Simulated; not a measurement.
Predict the output of the script below (unnamed code through its Python package).

Contents of `ch8bnsi.xyz`:
```text
12

B     0.28550   -0.18550    2.28460
N    -0.27820   -0.68970    0.94710
Si    0.06520    0.52380   -0.33410
C    -0.40700   -0.10740   -1.97840
H     1.39080    0.07330    2.41050
H    -0.51070    0.01980    3.17420
H     0.31080   -1.54090    0.73700
H     1.58780    0.77480   -0.38200
H    -0.59180    1.80160    0.02010
H    -0.25040    0.63170   -2.73740
H     0.03110   -1.06880   -2.18490
H    -1.55630   -0.28790   -1.92270
```

The script, `ch8bnsi_methods.py`:
```python
"""CH8BNSi at several levels of theory."""

import warnings

import dft as az

warnings.simplefilter("ignore", az.DeckWarning)

geometry = az.Crystal.molecule_from_extxyz("ch8bnsi.xyz")

setup = geometry.calculation().basis(gaussian="cc-pVDZ")

methods = ["mp2", "ccsd", "ccsd_t"]
batch = az.Session.batch([setup.correlation(m).input() for m in methods])
reports = sorted(batch.plan().execute().molecular_reports, key=lambda each: each["member"])
print(f"Hartree-Fock reference {reports[0]['reference_energy_ev'] / 27.211386246:.6f} Ha")
best = reports[-1]["free_energy_ev"] - reports[-1]["reference_energy_ev"]
for method, each in zip(methods, reports):
    gained = each["free_energy_ev"] - each["reference_energy_ev"]
    print(f"{method:8s} total {each['free_energy_ev'] / 27.211386246:.6f} Ha  correlation {gained:9.4f} eV  ({100 * gained / best:.1f} % of the last)")
```

```console
$ python ch8bnsi_methods.py
Hartree-Fock reference -410.599949 Ha
mp2      total -411.105492 Ha  correlation  -13.7565 eV  (87.2 % of the last)
ccsd     total -411.164269 Ha  correlation  -15.3559 eV  (97.3 % of the last)
ccsd_t   total -411.179750 Ha  correlation  -15.7772 eV  (100.0 % of the last)
```

Total energies depend on the basis set; only differences at equal settings carry meaning. The geometry is a force-field or estimated start, not a minimum of this method, and the basis set is short of its limit. A lower total doesn't mark the better method: functionals have no common bound, and MP2 and coupled cluster aren't variational. Inner cores stay frozen, so this is valence correlation. For Al to Cl the sets with a tight d function, cc-pV(X+d)Z, are usual.

(Lines on the test bed's own set-up are left out of the output.)

Time and hardware: the run behind this (12 atoms in its input) took 16 s (wall time) on one thread of Arm Neoverse V2. The host was shared with other jobs. The program was a development build.
